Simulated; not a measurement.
# BaOs: candidate structures, part 3 of 3

Aim: relax 2 candidate structures of BaOs by the same steps and rank them by energy.

DFT PBE, scalar-relativistic, plane waves, PAW.

## (8) Full relaxation (candidate B)

Contents of input.yaml:

```yaml
crystal:
  lattice:
    - [3.439858367, 0.0, 0.0]
    - [0.0, 3.439858367, 0.0]
    - [0.0, 0.0, 4.5086715025]
  atoms:
    - { symbol: Ba, position: [0.5, 0.5, 0.5] }
    - { symbol: Os, position: [0.0, 0.0, 0.0] }
basis:
  ecutwfc: 420
kpoints:
  mp_grid: { grid: [16, 16, 12] }
hamiltonian:
  xc: pbe
scf:
  occupations: { method: gaussian, width: 0.1 }
output:
  forces: true
  stress: true
  eigenvalues: true
relax:
  adjacent_minimum: "off"
  f_tol: 0.01
  max_steps: 80
  cell: { stress_tol: 0.05 }
```

Launch:

```sh
$ dft run input.yaml --threads 1 --pin off --max-ram 2560MiB --backend cpu --events-out ev --progress --plain --runs-dir out
```

The log of the run:

```text
Warning: RAYON_NUM_THREADS=1 ignored (pool sized by the plan → 1); use --threads N
Engine: dft, x86_64-unknown-linux-gnu
Pseudopotentials: kind: paw
Pseudopotential: Ba, paw, valence charge 10, recommended cutoff 420 eV (normal), Ba.paw
Pseudopotential: Os, paw, valence charge 16, recommended cutoff 420 eV (normal), Os.paw
Functional definition: PBE
  parameter kappa = 0.804
  parameter beta = 0.06672455060314922
  exchange = pbe_x(kappa = kappa, mu = beta*pi^2/3)
  correlation = pbe_c(beta = beta)
Crystal: 2 atoms, lattice volume = 53.349 Å³
Basis set: ecut = 420 eV, 1035 PW (Γ), exchange–correlation on 48×48×64 points (8 copies of the dense FFT grid, shifted against one another)
Bands: 17, of which v1, the nominal top of the filled ones, is band 13 counted from 1 (12 counted from 0)
Symmetry: 16 space group operations
Space group: P4/mmm (ITA 123), of the structure as read, at distance tolerance 3.8e-5 Å
k-points: 315 of 3072
Non-local potential: Ba, projectors of the file, l = 0: 3, l = 1: 2, l = 2: 2, l = 3: 2
Non-local potential: Os, projectors of the file, l = 0: 3, l = 1: 2, l = 2: 2, l = 3: 1
PAW form: soft (Blöchl's): semilocal exchange-correlation on the pseudo side does not see the compensation charge
PAW one-centre angular grid: Ba, 194 points (default); XC on 64 Gauss nodes
PAW one-centre angular grid: Os, 590 points (default); XC on 64 Gauss nodes
Initial density: superposition of atomic densities (neutral atoms: chi_scale 0, normalization atom), corrected by the library's trained network
Initial wavefunctions: pseudopotential atomic-orbital guess
Functional: x = pbe(κ = 0.804, μ = 0.2195149727645171), c = pbe(β = 0.06672455060314922)
SCF iter   1: F=—  HF=-17331.176266 eV  |F-HF|=—  |Δ(HF+E_count)|=         —  Δρ=7.00e-3  dr2=1.95e-2  ethr=1.77e-3  ⟨swp⟩=6.6  Hψ=30362  notcnv=0
preconditioner: auto → Kerker (q_TF=auto, 2.420 Å⁻¹)  [metal: Δε(μ)=0.004 eV  Ē_g=7.755 eV  σ=0.100 eV  W_gap=0.02  n_scr=14 (ndim 8)  ℏωp=20.3 eV  f_vac=0.000  D(μ)=5.28/eV (n_scr^D=66)]
SCF iter   2: F=—  HF=-17331.172866 eV  |F-HF|=—  |Δ(HF+E_count)|=   3.40e-3  Δρ=3.62e-3  dr2=5.77e-3  ethr=7.51e-5  ⟨swp⟩=2.0  Hψ=8721  notcnv=0
SCF iter   3: F=—  HF=-17331.172105 eV  |F-HF|=—  |Δ(HF+E_count)|=   7.62e-4  Δρ=1.61e-3  dr2=1.54e-3  ethr=2.22e-5  ⟨swp⟩=1.6  Hψ=6653  notcnv=0
SCF iter   4: F=—  HF=-17331.171801 eV  |F-HF|=—  |Δ(HF+E_count)|=   3.03e-4  Δρ=4.20e-4  dr2=2.23e-4  ethr=5.91e-6  ⟨swp⟩=2.4  Hψ=8185  notcnv=0
SCF iter   5: F=—  HF=-17331.171759 eV  |F-HF|=—  |Δ(HF+E_count)|=   4.25e-5  Δρ=2.01e-4  dr2=2.51e-5  ethr=8.56e-7  ⟨swp⟩=2.0  Hψ=6856  notcnv=0
SCF iter   6: F=—  HF=-17331.171734 eV  |F-HF|=—  |Δ(HF+E_count)|=   2.44e-5  Δρ=4.00e-5  dr2=1.32e-6  ethr=9.66e-8  ⟨swp⟩=2.6  Hψ=9066  notcnv=0
SCF iter   7: F=-17331.171734 eV  HF=-17331.171734 eV  |F-HF|=4.65e-8  |Δ(HF+E_count)|=   3.13e-9  Δρ=9.73e-6  dr2=6.94e-8  ethr=3.85e-10  ⟨swp⟩=5.2  Hψ=26197  notcnv=0
SCF 1 converged in 7 iterations: F = -17331.171734 eV  dr2 = 6.94e-8
relax step   1: F+E_penalty+E_count = -17331.17173425 eV  Δ(F+E_penalty+E_count) = +0.000e0 eV  max|allowed force component| = 7.889e-30 eV/Å  Δτ_max = 0.0000 Å  P = -2.786 GPa  Ω = 53.349 Å³  (7 SCF iters, dr2 threshold 1.00e-7 eV, accepted)
Crystal: 2 atoms, lattice volume = 49.929 Å³
Basis set: ecut = 420 eV, 983 PW (Γ), exchange–correlation on 48×48×64 points (8 copies of the dense FFT grid, shifted against one another)
Initial density: handed on by an earlier stage of this run
Initial wavefunctions: those handed on with the density
iter 1 solved again at ethr=3.86e-4 eV; its pass at ethr=3.10e-3 eV (dr2=1.00e-1 eV) is discarded
SCF iter   1: F=—  HF=-17331.264599 eV  |F-HF|=—  |Δ(HF+E_count)|=         —  Δρ=1.00e-2  dr2=1.00e-1  ethr=3.86e-4  ⟨swp⟩=1.2  Hψ=40934  notcnv=0
preconditioner: auto → Kerker (q_TF=auto, 2.447 Å⁻¹)  [metal: Δε(μ)=0.004 eV  Ē_g=7.941 eV  σ=0.100 eV  W_gap=0.02  n_scr=14 (ndim 8)  ℏωp=21.0 eV  f_vac=0.000  D(μ)=4.47/eV (n_scr^D=48)]
SCF iter   2: F=—  HF=-17331.248229 eV  |F-HF|=—  |Δ(HF+E_count)|=   1.64e-2  Δρ=3.17e-3  dr2=9.52e-3  ethr=3.86e-4  ⟨swp⟩=2.1  Hψ=8095  notcnv=0
SCF iter   3: F=—  HF=-17331.246041 eV  |F-HF|=—  |Δ(HF+E_count)|=   2.19e-3  Δρ=1.65e-3  dr2=3.26e-3  ethr=3.66e-5  ⟨swp⟩=1.7  Hψ=6120  notcnv=0
SCF iter   4: F=—  HF=-17331.245083 eV  |F-HF|=—  |Δ(HF+E_count)|=   9.58e-4  Δρ=4.10e-4  dr2=2.22e-4  ethr=1.25e-5  ⟨swp⟩=2.5  Hψ=8852  notcnv=0
SCF iter   5: F=—  HF=-17331.245029 eV  |F-HF|=—  |Δ(HF+E_count)|=   5.37e-5  Δρ=1.89e-4  dr2=2.02e-5  ethr=8.52e-7  ⟨swp⟩=2.5  Hψ=8943  notcnv=0
SCF iter   6: F=—  HF=-17331.245012 eV  |F-HF|=—  |Δ(HF+E_count)|=   1.68e-5  Δρ=3.32e-5  dr2=5.55e-7  ethr=7.79e-8  ⟨swp⟩=2.4  Hψ=8934  notcnv=0
SCF iter   7: F=-17331.245012 eV  HF=-17331.245012 eV  |F-HF|=7.61e-9  |Δ(HF+E_count)|=   2.15e-7  Δρ=6.14e-6  dr2=1.74e-8  ethr=7.69e-10  ⟨swp⟩=8.0  Hψ=31434  notcnv=0
SCF 2 converged in 7 iterations: F = -17331.245012 eV  dr2 = 1.74e-8
relax step   2: F+E_penalty+E_count = -17331.24501247 eV  Δ(F+E_penalty+E_count) = -7.328e-2 eV  max|allowed force component| = 1.400e-29 eV/Å  Δτ_max = 0.0000 Å  P = -0.033 GPa  Ω = 49.929 Å³  energy of the carried Pulay correction = +3.709e-4 eV  (7 SCF iters, dr2 threshold 2.00e-7 eV, accepted)
Crystal: 2 atoms, lattice volume = 47.784 Å³
Basis set: ecut = 420 eV, 935 PW (Γ), exchange–correlation on 48×48×64 points (8 copies of the dense FFT grid, shifted against one another)
iter 1 solved again at ethr=6.80e-4 eV; its pass at ethr=3.10e-3 eV (dr2=1.77e-1 eV) is discarded
SCF iter   1: F=—  HF=-17331.314825 eV  |F-HF|=—  |Δ(HF+E_count)|=         —  Δρ=1.24e-2  dr2=1.78e-1  ethr=6.80e-4  ⟨swp⟩=1.8  Hψ=44483  notcnv=0
preconditioner: auto → Kerker (q_TF=auto, 2.465 Å⁻¹)  [metal: Δε(μ)=0.001 eV  Ē_g=8.098 eV  σ=0.100 eV  W_gap=0.01  n_scr=14 (ndim 8)  ℏωp=21.5 eV  f_vac=0.000  D(μ)=4.11/eV (n_scr^D=46)]
SCF iter   2: F=—  HF=-17331.288671 eV  |F-HF|=—  |Δ(HF+E_count)|=   2.62e-2  Δρ=4.23e-3  dr2=1.48e-2  ethr=6.80e-4  ⟨swp⟩=2.2  Hψ=9876  notcnv=0
SCF iter   3: F=—  HF=-17331.285875 eV  |F-HF|=—  |Δ(HF+E_count)|=   2.80e-3  Δρ=2.25e-3  dr2=6.14e-3  ethr=5.68e-5  ⟨swp⟩=1.5  Hψ=6020  notcnv=0
SCF iter   4: F=—  HF=-17331.284330 eV  |F-HF|=—  |Δ(HF+E_count)|=   1.55e-3  Δρ=6.61e-4  dr2=2.82e-4  ethr=2.36e-5  ⟨swp⟩=2.2  Hψ=8513  notcnv=0
SCF iter   5: F=—  HF=-17331.284300 eV  |F-HF|=—  |Δ(HF+E_count)|=   3.03e-5  Δρ=2.34e-4  dr2=2.86e-5  ethr=1.08e-6  ⟨swp⟩=2.2  Hψ=9466  notcnv=0
SCF iter   6: F=—  HF=-17331.284265 eV  |F-HF|=—  |Δ(HF+E_count)|=   3.46e-5  Δρ=5.45e-5  dr2=1.92e-6  ethr=1.10e-7  ⟨swp⟩=2.3  Hψ=9080  notcnv=0
SCF iter   7: F=-17331.284265 eV  HF=-17331.284265 eV  |F-HF|=3.79e-8  |Δ(HF+E_count)|=   1.69e-7  Δρ=1.49e-5  dr2=9.43e-8  ethr=7.69e-10  ⟨swp⟩=9.4  Hψ=36512  notcnv=0
SCF 3 converged in 7 iterations: F = -17331.284265 eV  dr2 = 9.43e-8
relax step   3: F+E_penalty+E_count = -17331.28426476 eV  Δ(F+E_penalty+E_count) = -3.925e-2 eV  max|allowed force component| = 7.563e-29 eV/Å  Δτ_max = 0.0000 Å  P = +1.429 GPa  Ω = 47.784 Å³  energy of the carried Pulay correction = +6.496e-4 eV  (7 SCF iters, dr2 threshold 2.00e-7 eV, accepted)
[... 11 lines left out ...]
relax step   4: F+E_penalty+E_count = -17331.28943613 eV  Δ(F+E_penalty+E_count) = -5.171e-3 eV  max|allowed force component| = 1.676e-30 eV/Å  Δτ_max = 0.0000 Å  P = +0.073 GPa  Ω = 48.491 Å³  energy of the carried Pulay correction = +5.829e-4 eV  (6 SCF iters, dr2 threshold 2.00e-7 eV, accepted)
[... 12 lines left out ...]
relax step   5: F+E_penalty+E_count = -17331.28987652 eV  Δ(F+E_penalty+E_count) = -4.404e-4 eV  max|allowed force component| = 3.550e-30 eV/Å  Δτ_max = 0.0000 Å  P = -0.032 GPa  Ω = 48.434 Å³  energy of the carried Pulay correction = +5.949e-4 eV  (7 SCF iters, dr2 threshold 2.00e-7 eV, accepted)
[... 12 lines left out ...]
relax step   6: F+E_penalty+E_count = -17331.28994161 eV  Δ(F+E_penalty+E_count) = -6.509e-5 eV  max|allowed force component| = 2.416e-30 eV/Å  Δτ_max = 0.0000 Å  P = -0.003 GPa  Ω = 48.354 Å³  energy of the carried Pulay correction = +6.063e-4 eV  (7 SCF iters, dr2 threshold 1.00e-8 eV, accepted)
[... 11 lines left out ...]
relax step   7: F+E_penalty+E_count = -17331.28950483 eV  Δ(F+E_penalty+E_count) = +4.368e-4 eV  max|allowed force component| = 3.155e-30 eV/Å  Δτ_max = 0.0000 Å  P = +0.025 GPa  Ω = 48.354 Å³  stress off target by 6.71e-2 GPa  SCF on the basis re-selected at this cell (its energy is not comparable with the rows above)  (6 SCF iters)
basis re-selected at this cell: Δ(F+E_penalty+E_count) = +4.368e-4 eV, ΔP = +0.028 GPa vs the last step (what re-selecting the basis moved, of the pressure what is left beyond the Pulay correction that the steps carried, after the strain that the cell walked since its last selection, with what the two solves' SCF thresholds leave and, on support functions, any second-order correction that the steps lacked; it is no measure of the basis error at this ecutwfc). The dense FFT grid was sized anew with the basis: this SCF ran on 24×24×36 points, the steps before it on 24×24×32, so part of this shift can come from that change (see relax.cell in the input reference). This SCF's stress stands 6.71e-2 GPa from its target on what of the cell is left free (relax.cell.stress_tol is 5.00e-2 GPa) and its largest allowed force component is 3.16e-30 eV/Å (relax.f_tol is 1.00e-2 eV/Å): not within both, so this SCF does not close the relaxation
Crystal: 2 atoms, lattice volume = 48.343 Å³
iter 1 solved again at ethr=3.64e-7 eV; its pass at ethr=3.10e-3 eV (dr2=9.46e-5 eV) is discarded
SCF iter   1: F=—  HF=-17331.289562 eV  |F-HF|=—  |Δ(HF+E_count)|=         —  Δρ=2.80e-4  dr2=9.09e-5  ethr=3.64e-7  ⟨swp⟩=2.1  Hψ=34926  notcnv=0
preconditioner: auto → Kerker (q_TF=auto, 2.460 Å⁻¹)  [metal: Δε(μ)=0.003 eV  Ē_g=8.083 eV  σ=0.100 eV  W_gap=0.02  n_scr=14 (ndim 8)  ℏωp=21.4 eV  f_vac=0.000  D(μ)=3.98/eV (n_scr^D=46)]
SCF iter   2: F=—  HF=-17331.289526 eV  |F-HF|=—  |Δ(HF+E_count)|=   3.63e-5  Δρ=9.96e-5  dr2=7.32e-6  ethr=3.50e-7  ⟨swp⟩=2.0  Hψ=6702  notcnv=0
SCF iter   3: F=—  HF=-17331.289522 eV  |F-HF|=—  |Δ(HF+E_count)|=   3.50e-6  Δρ=5.34e-5  dr2=3.49e-6  ethr=2.81e-8  ⟨swp⟩=2.1  Hψ=7294  notcnv=0
SCF iter   4: F=—  HF=-17331.289521 eV  |F-HF|=—  |Δ(HF+E_count)|=   9.24e-7  Δρ=1.36e-5  dr2=9.58e-8  ethr=1.34e-8  ⟨swp⟩=2.5  Hψ=8401  notcnv=0
SCF iter   5: F=-17331.289521 eV  HF=-17331.289521 eV  |F-HF|=6.04e-9  |Δ(HF+E_count)|=   1.48e-8  Δρ=3.58e-6  dr2=8.63e-9  ethr=4.33e-11  ⟨swp⟩=6.3  Hψ=23630  notcnv=0
SCF 8 converged in 5 iterations: F = -17331.289521 eV  dr2 = 8.63e-9
relax step   8: F+E_penalty+E_count = -17331.28952121 eV  Δ(F+E_penalty+E_count) = -1.638e-5 eV  max|allowed force component| = 7.100e-30 eV/Å  Δτ_max = 0.0000 Å  P = +0.002 GPa  Ω = 48.343 Å³  energy of the carried Pulay correction = +2.588e-6 eV  (5 SCF iters, dr2 threshold 1.13e-8 eV, accepted)
iter 1 solved again at ethr=8.25e-7 eV; its pass at ethr=3.10e-3 eV (dr2=2.15e-4 eV) is discarded
SCF iter   1: F=—  HF=-17331.289542 eV  |F-HF|=—  |Δ(HF+E_count)|=         —  Δρ=4.22e-5  dr2=2.20e-8  ethr=8.25e-7  ⟨swp⟩=3.4  Hψ=45411  notcnv=0
eigensolver tolerance schedule: the retry pair's looser diagonalisation over-reported the residual by 9738.30 of it (diagonalisation noise at an unbounded share of the residual, at the tolerance the schedule requests for it); recorded, not acted on — ethr = c·dr2/N_el stays at c = 1.0e-1
preconditioner: auto → Kerker (q_TF=auto, 2.460 Å⁻¹)  [metal: Δε(μ)=0.003 eV  Ē_g=8.083 eV  σ=0.100 eV  W_gap=0.01  n_scr=14 (ndim 8)  ℏωp=21.4 eV  f_vac=0.000  D(μ)=3.99/eV (n_scr^D=46)]
SCF iter   2: F=—  HF=-17331.289518 eV  |F-HF|=—  |Δ(HF+E_count)|=   2.39e-5  Δρ=2.14e-5  dr2=6.62e-9  ethr=8.47e-11  ⟨swp⟩=3.8  Hψ=13003  notcnv=0
SCF iter   3: F=—  HF=-17331.289519 eV  |F-HF|=—  |Δ(HF+E_count)|=   1.10e-6  Δρ=1.58e-6  dr2=1.64e-9  ethr=2.54e-11  ⟨swp⟩=2.3  Hψ=8559  notcnv=0
Step cancelled. What follows is not a result of the run: it is the report of the last solve that finished, which converged after 5 SCF iterations.
Free energy (F): -17331.289521 eV
Harris-Foulkes:  -17331.289521 eV  (|F-HF|=6.04e-9)
Internal energy: -17331.269592 eV  (E = F + TS)
E sigma→0 (E₀):  -17331.279557 eV
Entropy (-TS):   -0.019929 eV (-9.965 meV/atom)
Fermi energy:    14.929419 eV
--- Per-component energies (eV) ---
  E_band       = -194.980990
  E_kinetic    = 735.457220
  E_local      = -1603.710468  (includes V_loc(G=0)·N_el)
  E_nonlocal   = 56.637086
  E_hartree    = 640.889311
  E_xc         = -434.591161
  E_vxc        = -419.529348  (∫ρ·V_xc dr)
  E_paw        = -14238.037123  (= ΣΔE_a)
  E_vpaw       = -245.617537  (= ΣTr[D̂ρ^β])
  E_aug_tail   = -0.000064  (compensation charges beyond the density's cutoff)
  E_ewald      = -2487.914394
  E_smearing   = -0.019929  (= −TS)
  E_closure    = -0.000000  (closes the sum)
  Σ components = -17331.289521   (vs F -17331.289521, Δ=0.00e0)
--- Forces (eV/Å), atoms counted from 1 ---
  atom   1  Ba     0.00000000     0.00000000     0.00000000
  atom   2  Os    -0.00000000    -0.00000000     0.00000000
  max |Σ_I F_I| component: 1.10e-29 eV/Å
--- Stress (GPa, compression-positive) ---
       -0.020416       0.000000       0.000000
        0.000000      -0.020416       0.000000
        0.000000       0.000000      -0.009555
  P = ⅓ Tr σ = -0.0168 GPa (-0.168 kbar)
--- Band table (eV; the first three rows and the last of 315) ---
  k-point 0: bands = ["-70.0441", "-29.4905", "-29.4905", "-29.3362", "-12.9906", "1.9095", "3.7204", "3.7204", "9.6608", "12.2240", "12.6070", "14.7623", "14.7623", "15.8684", "15.9660", "17.5808", "19.4544"]
  k-point 1: bands = ["-70.0441", "-29.4905", "-29.4905", "-29.3363", "-12.9893", "1.8796", "3.7189", "3.7189", "9.7634", "12.2364", "12.6508", "14.7876", "14.7876", "15.8686", "15.9247", "17.4412", "19.3594"]
  k-point 2: bands = ["-70.0441", "-29.4905", "-29.4905", "-29.3365", "-12.9857", "1.8001", "3.7146", "3.7146", "10.0520", "12.2711", "12.7834", "14.8585", "14.8585", "15.8135", "15.8692", "17.0638", "19.0509"]
  k-point 314: bands = ["-70.0363", "-29.5954", "-29.5954", "-29.3144", "-11.7482", "0.6376", "0.6376", "2.9732", "12.9134", "12.9340", "13.8145", "13.8145", "14.0323", "15.2369", "15.2369", "16.9165", "19.4997"]
End of that report.
Error: SIGTERM received: cancelled by the caller after 3 completed SCF iterations
```

Wall time 3.7 min (1 thread of AMD EPYC 7R43 (Zen 3), shared host).

The run hit its time limit, so its numbers aren't used.

## (9) Results

This closing draws on all 3 parts. Changes of volume or cell count from the first structure of part 1.

Formation energies count from the elements, computed with the same settings in runs not shown here.

| quantity | value |
| --- | --- |
| cell (conventional) | a = 3.319 Å, b = 3.319 Å, c = 15.118 Å, α = 90.00°, β = 90.00°, γ = 120.00° |
| space group | R-3m (No. 166) |
| volume | 24.05 Å³/atom |
| gap on the mesh | none (metal) |
| formation energy from the elements | +1.531 eV/atom |

**Reading.** The space group stayed R-3m, and from the first guess the volume went from 27.30 to 24.05 Å³/atom. The formation energy of +1.53 eV/atom is positive, so the elements lie lower than this structure; another structure of the compound can lie lower. Candidate B gave no relaxed structure. Spin-orbit coupling is left out for Os.
